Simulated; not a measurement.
# CH6BFOSi: vertical energies of changing the electron count, by script

What does it cost to change the electron count of CH6BFOSi? Aim: vertical energies of changing the electron count, for CH6BFOSi, run from a script.

All numbers are computed with an electronic-structure code, driven from Python. Level of theory: Hartree-Fock/def2-SVPD.

### Step 1. The structure

Bond lengths: O1–Si2 1.652 Å, Si2–C3 1.855 Å, C3–B4 1.569 Å, B4–F5 1.443 Å, O1–H6 1.025 Å, Si2–H7 1.464 Å, Si2–H8 1.466 Å, C3–H9 1.158 Å, C3–H10 1.143 Å, B4–H11 1.170 Å. Angles (14 of 16 angles, heavy atoms first): O1–Si2–C3 109.7°, Si2–C3–B4 114.1°, C3–B4–F5 120.7°, O1–Si2–H7 110.9°, O1–Si2–H8 109.9°, C3–Si2–H7 108.8°, C3–Si2–H8 108.1°, Si2–O1–H6 107.8°, Si2–C3–H9 109.6°, Si2–C3–H10 108.8°, B4–C3–H9 111.3°, B4–C3–H10 107.5°, C3–B4–H11 119.2°, F5–B4–H11 118.9°.

ch6bfosi.xyz, read by the script:

```xyz
11

O    -1.94520   -0.22220    0.75470
Si   -0.46010   -0.94380    0.70470
C     0.83340    0.31370    0.27260
B     0.70030    0.89880   -1.17690
F     0.39440    2.29340   -1.38390
H    -2.23170   -0.02820   -0.21040
H    -0.43210   -2.01340   -0.29520
H    -0.13180   -1.49980    2.02090
H     0.83750    1.15570    1.06810
H     1.86320   -0.17570    0.35190
H     0.63750    0.16460   -2.08600
```

### Step 2. The script

ip_ch6bfosi.py

```python
import dft as az

SETTINGS = {
    'basis_set': 'def2-SVPD',
    'functional': 'hf',
}


def energy_of(molecule, charge=0, unpaired=0):
    calc = (
        molecule.calculation()
        .basis(gaussian=SETTINGS['basis_set'])
        .functional(SETTINGS['functional'])
        .accuracy('medium')
    )
    if charge:
        calc = calc.charge(charge)
    if unpaired:
        calc = calc.spin('collinear', total=unpaired)
    return calc.run().report['free_energy_ev']

mol = az.Crystal.molecule_from_extxyz('ch6bfosi.xyz')

parent = energy_of(mol, 0, 0)
cation = energy_of(mol, 1, 1)
print(f'E(N)   = {parent:.5f} eV')
print(f'E(N-1) = {cation:.5f} eV  (1 unpaired)')
print(f'vertical ionisation energy {cation - parent:.3f} eV')
anion = energy_of(mol, -1, 1)
print(f'E(N+1) = {anion:.5f} eV  (1 unpaired)')
print(f'vertical electron affinity {parent - anion:.3f} eV' + ('' if anion < parent else ' (unbound in this basis)'))
print(f'fundamental gap IP - EA = {cation + anion - 2 * parent:.3f} eV')
```

### Step 3. The calls as engine input

The engine receives this input (first run):

```yaml
crystal:
  periodic: [false, false, false]
  atoms:
    - { symbol: O, position_ang: [-1.9452, -0.2222, 0.7547] }
    - { symbol: Si, position_ang: [-0.4601, -0.9438, 0.7047] }
    - { symbol: C, position_ang: [0.8334, 0.3137, 0.2726] }
    - { symbol: B, position_ang: [0.7003, 0.8988, -1.1769] }
    - { symbol: F, position_ang: [0.3944, 2.2934, -1.3839] }
    - { symbol: H, position_ang: [-2.2317, -0.0282, -0.2104] }
    - { symbol: H, position_ang: [-0.4321, -2.0134, -0.2952] }
    - { symbol: H, position_ang: [-0.1318, -1.4998, 2.0209] }
    - { symbol: H, position_ang: [0.8375, 1.1557, 1.0681] }
    - { symbol: H, position_ang: [1.8632, -0.1757, 0.3519] }
    - { symbol: H, position_ang: [0.6375, 0.1646, -2.086] }
accuracy: medium
basis:
  gaussian:
    orbitals: def2-SVPD
hamiltonian:
  xc: hf
```

### Step 4. The run

The run is started by

```sh
$ python ip_ch6bfosi.py
```

The log of the run:

```text
E(N)   = -14397.60438 eV
E(N-1) = -14386.95281 eV  (1 unpaired)
vertical ionisation energy 10.652 eV
E(N+1) = -14396.22873 eV  (1 unpaired)
vertical electron affinity -1.376 eV (unbound in this basis)
fundamental gap IP - EA = 12.027 eV
```

It took 38 s on 1 thread of Intel Xeon 6975P-C (Granite Rapids), shared host; peak memory 0.66 GiB.

### Step 5. What changed from run to run

The engine's inputs for the other runs:

Run 2, against run 1:

```diff
@@ -20,0 +21,4 @@
+magnetization:
+  spin_polarized: true
+  initial_magnetization: 1.0
+total_charge: 1.0
```

Run 3, against run 1:

```diff
@@ -20,0 +21,4 @@
+magnetization:
+  spin_polarized: true
+  initial_magnetization: 1.0
+total_charge: -1.0
```

Lines on the test bed's own set-up are left out of the output.

### Step 6. What each run gave

From the records of these 3 runs:

```tsv
run	system	unpaired or total moment	energy (eV)	<S²>	SCF cycles	CPU time (s)
1	CH6BFOSi	not set	-14397.6044	0.00	12	0.97
2	CH6BFOSi, charge +1	1	-14386.9528	0.77	277	28
3	CH6BFOSi, charge -1	1	-14396.2287	0.76	127	9.6
```

Totals carry meaning only in balanced differences at one level of theory.

### Step 7. Results

| quantity | value |
| --- | --- |
| vertical ionisation energy | 10.652 eV |
| vertical electron affinity | -1.376 eV |
| runs compared | 3 |

What this shows: The ionisation energy is a difference of two total energies at the neutral geometry. The added electron isn't bound in this basis, so the negative affinity reflects the basis as much as the molecule. At this unrelaxed geometry removing an electron costs 10.65 eV and an added one is unbound in this basis (by 1.38 eV). Caveats:
- The geometry is a force-field or estimated start, not a minimum of this method, and the basis set is short of its limit. All parts are taken at fixed geometry, without zero-point energy. At an unrelaxed start these energies can be a whole eV from those at the minimum, and a small affinity can change sign.
- A negative electron affinity means that the anion is unbound here; its size hangs on the basis and tends to about zero as the basis grows, and so does its part in any gap built on it.
